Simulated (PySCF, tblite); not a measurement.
# C7H9GaO2: geometry, infrared bands and NMR shifts

What infrared bands and NMR shifts should C7H9GaO2 (`C=[C]([GaH][O]C)c1ccco1`) show?

The runs use tblite 0.8.0 and PySCF 2.14.0, with density-fitted response routines of our own; the level of theory stands in each step. All values are computed, except where a source is named. Atoms are numbered from 0 throughout.

### Step 1. The molecule as given

19 atoms, charge 0, multiplicity 1; geometry from: force field or distance geometry start.

Bonds of the start (Å): C0–C1 1.33, C1–Ga2 2.18, Ga2–O3 1.77, O3–C4 1.38, C1–C5 1.46, C5–C6 1.37, C6–C7 1.38, C7–C8 1.38, C8–O9 1.30, O9–C5 1.31, C0–H10 1.09, C0–H11 1.07, Ga2–H12 1.66, C4–H13 1.11, C4–H14 1.12, C4–H15 1.12, C6–H16 1.08, C7–H17 1.10, C8–H18 1.09.

### Step 2. Optimising the geometry with GFN2-xTB

The job: settings as JSON, then the geometry in Å.

```
{"job": {"kind": "relax", "xc": "GFN2-xTB", "basis": "xTB"}, "charge": 0, "multiplicity": 1}
C     -0.253400    -2.765600     0.172600
C      0.024400    -1.473600     0.025100
Ga     2.062000    -0.781300    -0.308400
O      1.918400     0.970400    -0.483800
C      2.866300     1.977300    -0.508000
C     -0.982500    -0.424000     0.099400
C     -2.314800    -0.688000     0.313100
C     -2.948500     0.538800     0.322100
C     -1.969400     1.489300     0.104400
O     -0.835800     0.870400    -0.012000
H     -1.263100    -3.132800     0.344500
H      0.549800    -3.470100     0.109600
H      2.716700    -1.516600    -1.639700
H      2.571700     2.841500     0.120500
H      2.973600     2.378800    -1.551300
H      3.834700     1.609200    -0.078000
H     -2.725100    -1.679500     0.454300
H     -4.024600     0.713900     0.459300
H     -2.210300     2.551100     0.064200
```

Run with:

```sh
$ OMP_NUM_THREADS=1 python probes_run.py task.json out
```

One launch serves the whole session: the jobs run in the order shown.

**Question.** This job is followed by: GFN2-xTB harmonic vibrations, gas phase; GIAO PBE0/pcSseg-1 NMR shielding, non-relativistic, gas phase. What will the session give for the following? strongest single infrared mode (GFN2-xTB); zero-point energy (GFN2-xTB); 13C shifts against TMS (PBE0/pcSseg-1); 1H shifts against TMS (PBE0/pcSseg-1, means over atoms taken as alike); 17O shifts against H2O (PBE0/pcSseg-1); shieldings of Ga (PBE0/pcSseg-1).

The runs gave:

| quantity | value |
| --- | --- |
| strongest single infrared mode (GFN2-xTB) | 1671 cm⁻¹, 379 km/mol |
| zero-point energy (GFN2-xTB) | 84.6 kcal/mol |
| 13C shifts against TMS (PBE0/pcSseg-1) | 163.2, 154.2, 146.2, 126.5, 120.8, 108.8, 60.1 ppm |
| 1H shifts against TMS (PBE0/pcSseg-1, means over atoms taken as alike) | 7.64, 6.88, 6.80, 6.62, 5.90, 5.34, 4.50 ppm |
| 17O shifts against H2O (PBE0/pcSseg-1) | 318.6, 93.2 ppm |
| shieldings of Ga (PBE0/pcSseg-1) | Ga2 1428.6 ppm |

In words: Over 138 steps the energy fell by 1.332 eV; of the close pairs, C1–Ga2 changed most, 2.178 to 2.045 Å. The lowest mode is imaginary (20i cm⁻¹), so the xTB geometry is not a minimum. The strongest single mode, at 1671 cm⁻¹, moves mainly H12. Unscaled tight-binding wavenumbers are off by several per cent, some by more. Its intensities can rank the bands wrongly. At PBE0/pcSseg-1: Shielding is most anisotropic at Ga2 (span 330 ppm, paramagnetic term -1210 ppm). NICS(1)zz of -24 ppm above the planar ring from C5 marks a diatropic (aromatic) ring current. Spin-orbit coupling is left out, which matters for shieldings and couplings at and beside the heavy atoms.

Wall times with 19 atoms in the input: PBE0/pcSseg-1 NMR shielding in PySCF, 1.8 min, on one thread of Arm Neoverse N1. The hosts were shared with other jobs.
